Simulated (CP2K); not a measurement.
**CBrClF2 (SMILES FC(F)(Cl)Br) at GFN1-xTB**

What is the vertical singlet–triplet gap of CBrClF2 at GFN1-xTB? 

The results are computed with CP2K 2026.2.

9 further runs of the same task are left out: 6 that didn't finish, 3 set aside as unsound or not needed.

## (1) Starting point

CBrClF2 has 5 atoms, charge 0, and is taken as a singlet. As SMILES, `FC(F)(Cl)Br`. Geometry: relaxed at PBE0-D4/def2-TZVP.

Bond lengths: F1–C2 1.326 Å, C2–F3 1.326 Å, C2–Cl4 1.755 Å, C2–Br5 1.936 Å. Angles: F1–C2–F3 108.1°, F1–C2–Cl4 109.5°, F1–C2–Br5 109.1°, F3–C2–Cl4 109.5°, F3–C2–Br5 109.1°, Cl4–C2–Br5 111.6°.

## (2) A single-point energy at GFN1-xTB

Contents of molecule.pdb:

```
HETATM    1 F    MOL A   1      -1.110   0.025   0.813  1.00  0.00           F
HETATM    2 C    MOL A   1      -0.020  -0.087   0.067  1.00  0.00           C
HETATM    3 F    MOL A   1       0.824  -0.898   0.690  1.00  0.00           F
HETATM    4 Cl   MOL A   1      -0.445  -0.771  -1.492  1.00  0.00          CL
HETATM    5 Br   MOL A   1       0.800   1.657  -0.120  1.00  0.00          BR
END
```

Contents of gas.inp:

```
&GLOBAL
 PROJECT_NAME gas
 RUN_TYPE ENERGY
 PRINT_LEVEL MEDIUM
&END GLOBAL

&FORCE_EVAL
 METHOD QUICKSTEP
 &DFT
  CHARGE 0
  MULTIPLICITY 1
  &QS
   METHOD XTB
   EPS_DEFAULT 1.0E-10
   &XTB
    GFN_TYPE 1
    CHECK_ATOMIC_CHARGES F
   &END XTB
  &END QS
  ! no periodic images
  &POISSON
   PERIODIC NONE
   POISSON_SOLVER ANALYTIC
  &END POISSON
  &SCF
   SCF_GUESS ATOMIC
   EPS_SCF 1.0E-06
   MAX_SCF 100
   ADDED_MOS 4
   &DIAGONALIZATION
    ALGORITHM STANDARD
   &END DIAGONALIZATION
   &MIXING
    METHOD DIRECT_P_MIXING
    ALPHA 0.4
   &END MIXING
   &SMEAR ON
    METHOD FERMI_DIRAC
    ELECTRONIC_TEMPERATURE [K] 300
   &END SMEAR
  &END SCF
  ! extra output
  &PRINT
   &MOMENTS
    PERIODIC F
    REFERENCE COM
    MAX_MOMENT 1
   &END MOMENTS
   &MO ON
    ENERGIES T
    OCCUPATION_NUMBERS T
    NDIGITS 6
    &EACH
     QS_SCF 0
    &END EACH
    ADD_LAST NUMERIC
   &END MO
   &HIRSHFELD OFF
   &END HIRSHFELD
  &END PRINT
 &END DFT
 ! atoms, cell and kinds
 &SUBSYS
  ! vacuum box
  &CELL
   ABC [angstrom] 17.9 18.6 18.3
   PERIODIC NONE
  &END CELL
  &TOPOLOGY
   COORD_FILE_NAME molecule.pdb
   COORD_FILE_FORMAT PDB
   CONN_FILE_FORMAT OFF
   &CENTER_COORDINATES
   &END CENTER_COORDINATES
  &END TOPOLOGY
 &END SUBSYS
&END FORCE_EVAL
```

Command:

```
$ OMP_NUM_THREADS=1 cp2k.psmp gas.inp > gas.out
```

Log:

```text
CP2K| version string:                                       CP2K version 2026.2
[...]
 GLOBAL| Method name                                                        CP2K
[...]
 GLOBAL| Run type                                                         ENERGY
[...]
                             - Atoms:                                          5
[...]
                             - Spherical basis functions:                     30
[...]
 Number of electrons:                                                         32
[...]
     1 P_Mix/Diag. 0.40E+00    0.0     1.50907619       -20.2185452248 -2.02E+01
[...]
    12 DIIS/Diag.  0.32E-06    0.0     0.00000032       -20.5299038477 -5.04E-11
  *** SCF run converged in    12 steps ***
[...]
  Fermi energy:                                                -0.32583304435519
[...]
 TB_DIPOLE| Moment [Debye]          0.22342313       0.60637993      -1.00920305
 TB_DIPOLE| Derivative [a.u.]       0.00000000       0.00000000       0.00000000
[...]
 ENERGY| Total FORCE_EVAL ( QS ) energy [hartree]            -20.529903847691454
[...]
```

Run time: 0.34 s. Hardware: 1 thread of Arm Neoverse V1, shared host.

## (3) The triplet, same level

molecule.pdb is that of step 2.

Contents of job.inp:

```
&FORCE_EVAL
    METHOD QS
    &DFT
        MULTIPLICITY 3
        UKS T
        &QS
            METHOD XTB
            EPS_DEFAULT 1.0E-10
            &XTB
                GFN_TYPE 1
                CHECK_ATOMIC_CHARGES F
            &END XTB
        &END QS
        ! no periodic images
        &POISSON
            PERIODIC NONE
            POISSON_SOLVER ANALYTIC
        &END POISSON
        &SCF
            SCF_GUESS ATOMIC
            EPS_SCF 1.0E-06
            MAX_SCF 40
            &OT
                MINIMIZER CG
                PRECONDITIONER FULL_SINGLE_INVERSE
            &END OT
            &OUTER_SCF
                EPS_SCF 1.0E-06
                MAX_SCF 10
            &END OUTER_SCF
        &END SCF
        &PRINT
            &MOMENTS
                PERIODIC F
                REFERENCE COM
                MAX_MOMENT 1
            &END MOMENTS
            &MO_CUBES
                NLUMO 3
                NHOMO -1
                WRITE_CUBE F
            &END MO_CUBES
            &HIRSHFELD OFF
            &END HIRSHFELD
        &END PRINT
    &END DFT
    &SUBSYS
        ! vacuum box
        &CELL
            ABC 17.9 18.6 18.3
            PERIODIC NONE
        &END CELL
        &TOPOLOGY
            COORD_FILE_NAME molecule.pdb
            COORD_FILE_FORMAT PDB
            CONN_FILE_FORMAT OFF
            &CENTER_COORDINATES
            &END CENTER_COORDINATES
        &END TOPOLOGY
    &END SUBSYS
&END FORCE_EVAL

&GLOBAL
    PROJECT_NAME job
    RUN_TYPE ENERGY
    PRINT_LEVEL MEDIUM
&END GLOBAL
```

Command:

```
$ OMP_NUM_THREADS=1 cp2k.psmp job.inp > job.out
```

Log:

```text
CP2K| version string:                                       CP2K version 2026.2
[...]
 GLOBAL| Method name                                                        CP2K
[...]
 GLOBAL| Run type                                                         ENERGY
[...]
                             - Atoms:                                          5
[...]
                             - Spherical basis functions:                     30
[...]
 Number of electrons:                                                         17
[...]
     1 OT CG       0.80E-01    0.0     0.09332298       -20.1293677016 -2.01E+01
[...]
    30 OT CG       0.96E-01    0.0     0.00000072       -20.3428646010 -5.99E-11
  *** SCF run converged in    30 steps ***
[...]
 TB_DIPOLE| Moment [Debye]          0.17168017       0.61543944      -1.89161990
 TB_DIPOLE| Derivative [a.u.]       0.00000000       0.00000000       0.00000000
[...]
 ENERGY| Total FORCE_EVAL ( QS ) energy [hartree]            -20.342864600968223
[...]
```

Wall time 0.97 s (1 thread of Arm Neoverse V1, shared host).

## (4) Summary of results

At GFN1-xTB:

```
                                          quantity         value
                             singlet: total energy  -20.52990 Eh
singlet: dipole moment (from atomic charges alone)        1.20 D
                              singlet: HOMO energy     -12.95 eV
                              singlet: LUMO energy      -7.99 eV
                            singlet: HOMO–LUMO gap       4.96 eV
                        singlet: dispersion energy  -4.22 kJ/mol
                             triplet: total energy  -20.34286 Eh
triplet: dipole moment (from atomic charges alone)        2.00 D
       triplet: HOMO energy (highest over α and β)      -7.71 eV
                        triplet: dispersion energy  -4.22 kJ/mol
  vertical energy of the triplet above the singlet      5.090 eV
```

In words: The method runs without spin polarisation, so open shells lack the exchange term that lowers high spin: such gaps come out too high and can have the wrong sign. At this shape the triplet lies 5.09 eV (117 kcal/mol) above the singlet. The dipole (singlet) comes from point charges on the atoms alone, without atomic dipoles, so it is partial. The dipole (triplet) comes from point charges on the atoms alone, without atomic dipoles, so it is partial.
